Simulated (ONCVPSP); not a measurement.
# Pseudopotential generation for Ac: ONCV, PBE

Do these settings give a usable potential? It is generated, then checked for transferability, scattering, ghosts and hardness.

Program: ONCVPSP 4.0.1. Reference atom: PBE, scalar-relativistic, spherical and spin-unpolarised. All values are calculated.

## 1. Starting point

The settings as typed:

```json
{
 "element": "actinium (Ac, Z = 89)",
 "type": "optimised norm-conserving Vanderbilt (ONCV)",
 "frozen core": "[Xe] 4f14 5d10",
 "valence charge": "11",
 "reference configuration": "6s2 6p6 6d1 7s2",
 "partial waves": "6s+7s: rc 2.60 bohr, ncon 3, nbas 6, qcut 6.1 1/bohr, 2 projectors; 6p: rc 2.25 bohr, ncon 4, nbas 7, qcut 4.4 1/bohr, 2 projectors, debl 2.3 Ha; 6d: rc 3.70 bohr, ncon 4, nbas 9, qcut 3.6 1/bohr, 3 projectors, debl 2.3 Ha; f scattering state at 0.3 Ha: rc 2.80 bohr, ncon 5, nbas 9, qcut 4.1 1/bohr, 2 projectors, debl 2.1 Ha",
 "local potential": "polynomial inside 1.70 bohr (lpopt 1, dvloc0 6 Ha)",
 "core correction": "not asked for"
}
```

## 2. Generating the potential

File Ac.dat:

```
# ATOM AND REFERENCE CONFIGURATION
# atsym  z   nc   nv     iexc    psfile
  Ac 89.00   13    4        4      upf
#
#   n    l    f
    1    0    2.00
    2    0    2.00
    2    1    6.00
    3    0    2.00
    3    1    6.00
    3    2   10.00
    4    0    2.00
    4    1    6.00
    4    2   10.00
    4    3   14.00
    5    0    2.00
    5    1    6.00
    5    2   10.00
    6    0    2.00
    6    1    6.00
    6    2    1.00
    7    0    2.00
#
# PSEUDOPOTENTIAL AND OPTIMIZATION
# lmax
    3
#
#   l,   rc,      ep,       ncon, nbas, qcut
    0    2.60    0.00    3    6    6.10
    1    2.25    0.00    4    7    4.40
    2    3.70    0.00    4    9    3.60
    3    2.80    0.30    5    9    4.10
#
# LOCAL POTENTIAL
# lloc, lpopt,  rc(5),   dvloc0
    4    1    1.70    6.00
#
# VANDERBILT-KLEINMAN-BYLANDER PROJECTORs
# l, nproj, debl
    0    2    1.00
    1    2    2.30
    2    3    2.30
    3    2    2.10
#
# MODEL CORE CHARGE
# icmod, fcfact, rcfact
    0    0.00    0.00
#
# LOG DERIVATIVE ANALYSIS
# epsh1, epsh2, depsh
   -3.00    5.00    0.02
#
# OUTPUT GRID
# rlmax, drl
    6.00    0.01
#
# TEST CONFIGURATIONS
# ncnf
    4
# nvcnf
#   n    l    f
    4
    6    0    2.00
    6    1    6.00
    6    2    1.00
    7    0    1.00
#
    4
    6    0    2.00
    6    1    6.00
    6    2    1.00
    7    0    0.00
#
    4
    6    0    2.00
    6    1    6.00
    6    2    0.00
    7    0    0.00
#
    4
    6    0    2.00
    6    1    6.00
    6    2    1.00
    7    0    1.50
#
```

Launch:

```bash
$ oncvpsp.x < Ac.dat > Ac.out
```

What the program wrote to Ac.out (without the consistency checks and plot data):

```text
ONCVPSP  (Optimized Norm-Conservinng Vanderbilt PSeudopotential)
scalar-relativistic version 4.0.1

#   n    l    f        energy (Ha)
    1    0    2.00    -3.9367596E+03
    2    0    2.00    -7.2674669E+02
    2    1    6.00    -6.0996297E+02
    3    0    2.00    -1.8122699E+02
    3    1    6.00    -1.4853843E+02
    3    2   10.00    -1.1881101E+02
    4    0    2.00    -4.5031285E+01
    4    1    6.00    -3.4345182E+01
    4    2   10.00    -2.3124342E+01
    4    3   14.00    -1.1052745E+01
    5    0    2.00    -9.6571554E+00
    5    1    6.00    -6.4360339E+00
    5    2   10.00    -2.9446859E+00
    6    0    2.00    -1.4915869E+00
    6    1    6.00    -7.3944880E-01
    6    2    1.00    -8.2770368E-02
    7    0    2.00    -1.4497874E-01

Reference configufation results
  iterations    26
  all-electron total energy (Ha)   -2.57038766D+04

Begin loop to  construct optimized pseudo wave functions
and semi-local pseudopoentials for all angular momenta

Calculating optimized projector #   1

 for l=   0

    Fraction of norm inside rc  0.960055
    Optimizing pswf for qcut=   6.09 a_B^-1,  ecut=  18.57 Ha
    Residual kinetic energy error=  8.68D-08 Ha

    Energy error per electron        Cutoff
         Ha          eV             Ha
         0.01000     0.27211        7.09
         0.00100     0.02721        9.44
         0.00010     0.00272       11.21
         0.00001     0.00027       12.80

Calculating optimized projector #   2

 for l=   0

    Fraction of norm inside rc  0.084644
    Optimizing pswf for qcut=   6.09 a_B^-1,  ecut=  18.57 Ha
    Residual kinetic energy error=  4.27D-09 Ha

    Energy error per electron        Cutoff
         Ha          eV             Ha
         0.01000     0.27211        5.99
         0.00100     0.02721        9.05
         0.00010     0.00272       11.48
         0.00001     0.00027       13.48

   Wellstate for l =  1  n =  8
     eigenvalue =   1.5606
     asymptotic potential =   2.0606
     half-point radius =  4.3013

Calculating optimized projector #   1

 for l=   1

    Fraction of norm inside rc  0.702425
    Optimizing pswf for qcut=   4.40 a_B^-1,  ecut=   9.68 Ha
    Residual kinetic energy error=  6.24D-04 Ha

    Energy error per electron        Cutoff
         Ha          eV             Ha
         0.01000     0.27211        6.14
         0.00100     0.02721        9.18
         0.00010     0.00272       24.74
         0.00001     0.00027       30.48

Calculating optimized projector #   2

 for l=   1

    Fraction of norm inside rc  0.114369
    Optimizing pswf for qcut=   4.40 a_B^-1,  ecut=   9.68 Ha
    Residual kinetic energy error=  2.37D-03 Ha

    Energy error per electron        Cutoff
         Ha          eV             Ha
         0.01000     0.27211        7.50
         0.00100     0.02721       11.78
         0.00010     0.00272       30.95
         0.00001     0.00027       37.76

   Wellstate for l =  2  n =  9
     eigenvalue =   2.2172
     asymptotic potential =   2.7172
     half-point radius =  5.7826

   Wellstate for l =  2  n = 11
     eigenvalue =   4.5172
     asymptotic potential =   5.0172
     half-point radius =  5.9324

Calculating optimized projector #   1

 for l=   2

    Fraction of norm inside rc  0.616919
    Optimizing pswf for qcut=   3.60 a_B^-1,  ecut=   6.50 Ha
    Residual kinetic energy error=  4.24D-07 Ha

    Energy error per electron        Cutoff
         Ha          eV             Ha
         0.01000     0.27211        2.68
         0.00100     0.02721        3.83
         0.00010     0.00272        4.77
         0.00001     0.00027        5.49

Calculating optimized projector #   2

 for l=   2

    Fraction of norm inside rc  0.248944
    Optimizing pswf for qcut=   3.60 a_B^-1,  ecut=   6.50 Ha
    Residual kinetic energy error=  2.13D-04 Ha

    Energy error per electron        Cutoff
         Ha          eV             Ha
         0.01000     0.27211        4.24
         0.00100     0.02721        5.27
         0.00010     0.00272        9.49
         0.00001     0.00027       22.13

Calculating optimized projector #   3

 for l=   2

    Fraction of norm inside rc  0.189749
    Optimizing pswf for qcut=   3.60 a_B^-1,  ecut=   6.50 Ha
    Residual kinetic energy error=  1.33D-02 Ha

    Energy error per electron        Cutoff
         Ha          eV             Ha
         0.01000     0.27211        7.21
         0.00100     0.02721       10.18
         0.00010     0.00272       30.49
         0.00001     0.00027       36.91

WARNING wellstate: localized bound state found for n= 5 l= 3
WARNING this state with energy  0.00110515
WARNING will be used for the first projector

   Wellstate for l =  3  n =  8
     eigenvalue =   2.1011
     asymptotic potential =   2.6011
     half-point radius =  5.4562

Calculating optimized projector #   1

 for l=   3

    Fraction of norm inside rc  0.772621
    Optimizing pswf for qcut=   4.11 a_B^-1,  ecut=   8.43 Ha
    Residual kinetic energy error=  5.07D-02 Ha

    Energy error per electron        Cutoff
         Ha          eV             Ha
         0.01000     0.27211       22.88
         0.00100     0.02721       40.82
         0.00010     0.00272       68.53

Calculating optimized projector #   2

 for l=   3

    Fraction of norm inside rc  0.214578
    Optimizing pswf for qcut=   4.11 a_B^-1,  ecut=   8.43 Ha
    Residual kinetic energy error=  2.99D-01 Ha

    Energy error per electron        Cutoff
         Ha          eV             Ha
         0.01000     0.27211       34.62
         0.00100     0.02721       50.93
         0.00010     0.00272       55.97
         0.00001     0.00027       63.12

Construct Vanderbilt / Kleinmman-Bylander projectors

B matrix Hermiticity error, ll=   0
   1   2    1.1142E-04

  Orthonormal projector coefficients  4.9110E+00  6.7832E-01

B matrix Hermiticity error, ll=   1
   1   2   -2.3857E-04

  Orthonormal projector coefficients  3.2871E+00  9.3186E-01

B matrix Hermiticity error, ll=   2
   1   2    8.1150E-05
   1   3    1.9793E-04
   2   3   -1.3162E-04

  Orthonormal projector coefficients  2.3485E+00  9.3562E-01  1.4723E-01

B matrix Hermiticity error, ll=   3
   1   2    1.5578E-04

  Orthonormal projector coefficients -5.0191E+00 -2.3878E+00

Pseudoatom total energy  -29.601191

Diagnostic tests using Vanderbilt-Kleinman-Bylander pseudopotentials
  1 or more projectors used as specified by nproj input data

   l    rcore       rmatch      e in        delta e   norm test  slope test

   0   2.6048094   2.6838970  -1.4915869  -0.0000001   1.0001228   1.0001163
   0   2.6048094   2.6838970  -0.1449787   0.0000014   1.0000254   1.0000164

   1   2.2564432   2.3249537  -0.7394488  -0.0000029   1.0000745   1.0000848
   1   2.2564432   2.3249537   1.5605512   0.0000274   1.0002854   1.0002854

   2   3.7072921   3.8198536  -0.0827704   0.0000000   1.0000155   1.0000180
   2   3.7072921   3.8198536   2.2172296   0.0000021   1.0001019   1.0001019
   2   3.7072921   3.8198536   4.5172296   0.0000158   1.0001480   1.0001480

   3   2.8154622   2.9009457   0.0011051   0.0000000   1.0001082   1.0001082
   3   2.8154622   2.9009457   2.1011051   0.0000039   1.0001172   1.0001172

 Testing for bound ghosts
   n   l    E NL Schr. Eq   E Basis Diag.   E Cutoff

   1   0       -1.491587       -1.491519     19.04
   2   0       -0.144977       -0.132598     19.04

   2   1       -0.739452       -0.739402     43.71

   3   2       -0.082770       -0.082349     40.31

 Testing for highly-localized positive-energy ghosts
       l    <radius>/rc     E Basis Diag.   E Cutoff

Test configuration 0

   n   l     f        eae           eps        diff
   1   0  2.0000-3936.75964276
   2   0  2.0000 -726.74668647
   2   1  6.0000 -609.96296862
   3   0  2.0000 -181.22699204
   3   1  6.0000 -148.53842503
   3   2 10.0000 -118.81100840
   4   0  2.0000  -45.03128508
   4   1  6.0000  -34.34518221
   4   2 10.0000  -23.12434158
   4   3 14.0000  -11.05274549
   5   0  2.0000   -9.65715540
   5   1  6.0000   -6.43603385
   5   2 10.0000   -2.94468589
   6   0  2.0000   -1.49158693   -1.49158699   -6.12D-08
   6   1  6.0000   -0.73944880   -0.73945173   -2.93D-06
   6   2  1.0000   -0.08277037   -0.08277035    1.64D-08
   7   0  2.0000   -0.14497874   -0.14497735    1.39D-06

    Total energies and differences
      AE_ref= -2.57038766D+04  AE_tst= -2.57038766D+04  dif=  0.00D+00
      PS_ref= -2.96011912D+01  PS_tst= -2.96011912D+01  dif= -1.31D-13
      PSP excitation error=  1.31D-13

Test configuration 1

   n   l     f        eae           eps        diff
   1   0  2.0000-3936.97444227
   2   0  2.0000 -726.96091656
   2   1  6.0000 -610.17719622
   3   0  2.0000 -181.44124361
   3   1  6.0000 -148.75267554
   3   2 10.0000 -119.02522792
   4   0  2.0000  -45.24551349
   4   1  6.0000  -34.55939204
   4   2 10.0000  -23.33852785
   4   3 14.0000  -11.26693063
   5   0  2.0000   -9.87109469
   5   1  6.0000   -6.64983989
   5   2 10.0000   -3.15813610
   6   0  2.0000   -1.70407783   -1.70437758   -3.00D-04
   6   1  6.0000   -0.95085297   -0.95085380   -8.32D-07
   6   2  1.0000   -0.27369279   -0.27357745    1.15D-04
   7   0  1.0000   -0.31870128   -0.31872865   -2.74D-05

    Total energies and differences
      AE_ref= -2.57038766D+04  AE_tst= -2.57036466D+04  dif=  2.30D-01
      PS_ref= -2.96011912D+01  PS_tst= -2.93710767D+01  dif=  2.30D-01
      PSP excitation error= -8.02D-05

Test configuration 2

   n   l     f        eae           eps        diff
   1   0  2.0000-3937.22573634
   2   0  2.0000 -727.21147405
   2   1  6.0000 -610.42774363
   3   0  2.0000 -181.69177052
   3   1  6.0000 -149.00319744
   3   2 10.0000 -119.27572272
   4   0  2.0000  -45.49592035
   4   1  6.0000  -34.80975974
   4   2 10.0000  -23.58885545
   4   3 14.0000  -11.51725124
   5   0  2.0000  -10.12084807
   5   1  6.0000   -6.89931924
   5   2 10.0000   -3.40697541
   6   0  2.0000   -1.95050922   -1.95115324   -6.44D-04
   6   1  6.0000   -1.19388860   -1.19384254    4.61D-05
   6   2  1.0000   -0.49092224   -0.49056381    3.58D-04

    Total energies and differences
      AE_ref= -2.57038766D+04  AE_tst= -2.57032332D+04  dif=  6.43D-01
      PS_ref= -2.96011912D+01  PS_tst= -2.89575209D+01  dif=  6.44D-01
      PSP excitation error= -2.12D-04

Test configuration 3

psatom: WARNING lschvkbb convergence error n,l,iter=   3   2   4
ea(ii),et,emin,emax -8.947609E-02 -9.842370E-02 -9.842370E-02 -9.842370E-02
run_config: WARNING for fully non-local PS atom, stg. 1
 WARNING no output for configuration 4

Test configuration 4

   n   l     f        eae           eps        diff
   1   0  2.0000-3936.86194880
   2   0  2.0000 -726.84872694
   2   1  6.0000 -610.06500875
   3   0  2.0000 -181.32904922
   3   1  6.0000 -148.64048213
   3   2 10.0000 -118.91304959
   4   0  2.0000  -45.13334167
   4   1  6.0000  -34.44723185
   4   2 10.0000  -23.22638134
   4   3 14.0000  -11.15478536
   5   0  2.0000   -9.75910907
   5   1  6.0000   -6.53793707
   5   2 10.0000   -3.04644416
   6   0  2.0000   -1.59301356   -1.59315424   -1.41D-04
   6   1  6.0000   -0.84057175   -0.84057545   -3.70D-06
   6   2  1.0000   -0.17449651   -0.17444960    4.69D-05
   7   0  1.5000   -0.22924011   -0.22925364   -1.35D-05

    Total energies and differences
      AE_ref= -2.57038766D+04  AE_tst= -2.57037834D+04  dif=  9.33D-02
      PS_ref= -2.96011912D+01  PS_tst= -2.95078776D+01  dif=  9.33D-02
      PSP excitation error= -3.23D-05
```

Run time: 5.6 s. Hardware: 1 thread of Intel Xeon 6975P-C, shared host.

The projector energies used in the f channel were 0.001, 2.101 Ha; the program set a typed value aside.

Partial waves on a coarse radial grid (AE all-electron, PS pseudo):

```tsv
r (bohr)	6s AE	6s PS
0.185	0.0894	0.0598
0.370	0.0410	0.1474
0.555	-0.5218	0.2771
0.740	-0.2740	0.4424
0.925	0.2621	0.6178
1.110	0.6859	0.7693
1.295	0.9048	0.8676
1.480	0.9567	0.8976
1.665	0.9039	0.8622
1.850	0.7977	0.7776
2.035	0.6728	0.6662
2.220	0.5499	0.5487
2.405	0.4393	0.4392
2.590	0.3450	0.3450
2.775	0.2676	0.2675
2.960	0.2055	0.2055
3.145	0.1566	0.1566
3.330	0.1187	0.1187
3.515	0.0895	0.0895
3.700	0.0673	0.0673
3.885	0.0504	0.0504
4.070	0.0376	0.0376
4.255	0.0280	0.0280
4.440	0.0208	0.0208
4.625	0.0155	0.0155
4.810	0.0115	0.0115
```

## 3. Transferability, from the output's test configurations

1 test gave no usable energy difference (6s2 6p6 6d0 7s0).

Excitation and ionisation energies from 6s2 6p6 6d1 7s2, with the error of the potential.

| valence configuration | charge | ΔE all-electron (eV) | error AE − PS (meV) |
| --- | --- | --- | --- |
| 6s2 6p6 6d1 7s1 | +1 | 6.260 | -2.2 |
| 6s2 6p6 6d1 7s0 | +2 | 17.509 | -5.8 |
| 6s2 6p6 6d1 7s1.5 | +0.5 | 2.538 | -0.9 |

## 4. Scattering by logarithmic derivatives

Taken from the files of the generation run. The phase is arctan(r·R′/R) of the radial function R, unwrapped, with energies in Ha. A pole is an energy at which the radial function vanishes at the test radius. The pseudo phase is shifted by a multiple of π to meet the all-electron one at the reference energy. Levels narrower than the energy grid can be missing from the poles. The last column is the largest difference on the grid between −0.5 and +0.5 Ha.

| channel | radius (bohr) | reference (Ha) | poles AE | poles PS | window around the reference with phases within 0.05 rad (Ha) | largest difference near zero (rad) |
| --- | --- | --- | --- | --- | --- | --- |
| s | 2.64 | -0.14 | -1.33, 2.63 | -1.33, 2.62 | below 4.4 | 0.000 |
| p | 2.28 | -0.74 | 0.17 | 0.17 | the whole range | 0.000 |
| d | 3.75 | -0.08 | -2.94, 0.17, 1.99, 4.82 | 0.17, 1.99, 4.81 | above -2.9 | 0.000 |
| f | 2.85 | 0.00 | 0.16, 2.46 | 0.16, 2.46 | below 3.5 | 0.002 |

Phases (rad) along the scan:

```tsv
E (Ha)	f AE	f PS	d AE	d PS
-2.98	1.408	1.408	1.446	-1.696
-2.54	1.393	1.393	-1.708	-1.708
-2.10	1.373	1.373	-1.725	-1.725
-1.66	1.345	1.345	-1.749	-1.749
-1.22	1.300	1.300	-1.790	-1.790
-0.78	1.215	1.215	-1.878	-1.878
-0.34	0.908	0.910	-2.336	-2.337
0.10	-1.464	-1.464	-4.637	-4.637
0.54	-1.989	-1.982	-5.030	-5.032
0.98	-3.359	-3.321	-7.185	-7.190
1.42	-4.379	-4.375	-7.715	-7.716
1.86	-4.588	-4.588	-7.830	-7.830
2.30	-4.685	-4.685	-7.908	-7.908
2.74	-4.758	-4.755	-8.032	-8.033
3.18	-4.845	-4.830	-9.242	-9.262
3.62	-5.031	-4.951	-10.793	-10.794
4.06	-6.292	-5.315	-10.917	-10.917
4.50	-7.528	-6.922	-10.969	-10.969
4.94	-7.704	-7.522	-11.006	-11.006
```

## 5. Convergence and ghost test

From the same output: the cutoffs (Ha) at which the residual kinetic energy of the hardest occupied pseudo-wave falls to 1 and 0.1 mHa per electron are 9.4 Ha and 25 Ha.

The program's own ghost test: no bound ghost flagged; no localised positive-energy state flagged.

Cutoff (Ha) at which the first wave of each channel reaches a given error (Ha per electron):

```tsv
error	s	p	d	f
1.0e-02	7.1	6.1	2.7	22.9
3.2e-03	8.4	7.7	3.3	36.8
1.0e-03	9.4	9.2	3.8	40.8
3.2e-04	10.4	13.8	4.4	43.8
1.0e-04	11.2	24.7	4.8	68.5
```

## 6. Summary of results

```
                                                quantity                                            value
  cutoffs for 1 and 0.1 mHa per electron, occupied waves                                 9.4 Ha and 25 Ha
                                            bound ghosts                                       none found
                                          GHOST(+) flags                               none at low energy
                            largest test error (AE − PS)  -5.8 meV, for 6s2 6p6 6d1 7s0 (1 test unsolved)
largest phase difference near zero energy, channels read                                        0.002 rad
                 projector energies reset by the program                               f: 0.001, 2.101 Ha
```

What this shows: The worst unpolarised test, 6s2 6p6 6d1 7s0, is off by 5.8 meV on 17.5 eV; by total energies transferability rates as good where solved. Of the tests 1 gave no usable energy difference, which is a warning in itself. It counts as soft on the atom at that tolerance, with 9.4 Ha needed at the looser tolerance. The tighter tolerance needs 25 Ha, and converged work needs a cutoff nearer that. That counts occupied waves only; other projectors can need more. The program's ghost test flags no bound state. Near zero energy the phases of the channels with partial waves agree within 0.002 rad. These are tests on the free atom; a crystal test is still owed.
